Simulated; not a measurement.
# FePO4: the cost of one run

Program: an electronic-structure code. Level of theory: DFT PBE+U (U_eff = 4 eV on Fe 3d), scalar-relativistic, plane waves, PAW. These are calculated values, not measurements.

### 1 The system as given

It takes space group P3_121 (No. 152, trigonal). Conventional cell: a = 5.027 Å, b = 5.027 Å, c = 11.234 Å, α = 90.00°, β = 90.00°, γ = 120.00°. Fe (site symmetry 2) has 4 O at 1.85 Å as nearest neighbours. P (site symmetry 2) is surrounded by 4 O at 1.53 Å. O (site symmetry 1) has 1 P at 1.53 Å and 1 Fe at 1.85 Å as nearest neighbours.

As a file:

```cif
data_structure
_symmetry_space_group_name_H-M 'P3_121'
_symmetry_Int_Tables_number 152
_cell_length_a 5.0270
_cell_length_b 5.0270
_cell_length_c 11.2340
_cell_angle_alpha 90.000
_cell_angle_beta 90.000
_cell_angle_gamma 120.000
_cell_volume 245.86
loop_
_atom_site_label
_atom_site_type_symbol
_atom_site_symmetry_multiplicity
_atom_site_Wyckoff_symbol
_atom_site_fract_x
_atom_site_fract_y
_atom_site_fract_z
_atom_site_occupancy
Fe1 Fe 3 a 0.45780 0.00000 0.33333 1
P1 P 3 b 0.45620 0.00000 0.83333 1
O1 O 6 c 0.41400 0.31600 0.39650 1
O2 O 6 c 0.41200 0.26500 0.87510 1
```

Starting moments: Fe 5.00 μB.

### 2 First run, at the start cell

File input.yaml:

```yaml
crystal:
  lattice:
    - [5.027, 0.0, 0.0]
    - [-2.5135, 4.3535097048, 0.0]
    - [0.0, 0.0, 11.234]
  atoms:
    - { symbol: Fe, position: [0.4578, 0.0, 0.3333333333], spin: 5.0 }
    - { symbol: Fe, position: [0.0, 0.4578, 0.6666666667], spin: 5.0 }
    - { symbol: Fe, position: [0.5422, 0.5422, 0.0], spin: 5.0 }
    - { symbol: P, position: [0.4562, 0.0, 0.8333333333] }
    - { symbol: P, position: [0.0, 0.4562, 0.1666666667] }
    - { symbol: P, position: [0.5438, 0.5438, 0.5] }
    - { symbol: O, position: [0.414, 0.316, 0.3965] }
    - { symbol: O, position: [0.684, 0.098, 0.7298333333] }
    - { symbol: O, position: [0.902, 0.586, 0.0631666667] }
    - { symbol: O, position: [0.316, 0.414, 0.6035] }
    - { symbol: O, position: [0.098, 0.684, 0.2701666667] }
    - { symbol: O, position: [0.586, 0.902, 0.9368333333] }
    - { symbol: O, position: [0.412, 0.265, 0.8751] }
    - { symbol: O, position: [0.735, 0.147, 0.2084333333] }
    - { symbol: O, position: [0.853, 0.588, 0.5417666667] }
    - { symbol: O, position: [0.265, 0.412, 0.1249] }
    - { symbol: O, position: [0.147, 0.735, 0.7915666667] }
    - { symbol: O, position: [0.588, 0.853, 0.4582333333] }
basis:
  ecutwfc: 420
  ecutrho_ratio: 4
kpoints:
  mp_grid: { grid: [3, 3, 2] }
hamiltonian:
  xc: pbe
  hubbard: { sites: [{ species: Fe, l: d, u_eff: 4.0 }] }
  pseudopotentials: { kind: paw, frozen_core: stored }
scf:
  occupations: { method: gaussian, width: 0.05 }
output:
  forces: true
  stress: true
  eigenvalues: true
  populations: true
  hubbard: { sites: [{ species: Fe, l: d }] }
magnetization:
  spin_polarized: true
```

Run with:

```console
$ dft run input.yaml --threads 8 --pin off --max-ram 22528MiB --backend cpu --events-out ev --progress --plain --runs-dir out
```

What time and memory should one allow on 8 threads of Intel Xeon at 2.50GHz (Skylake/Cascade Lake), shared host?

About 17 s, with a peak of 1.2 GiB.
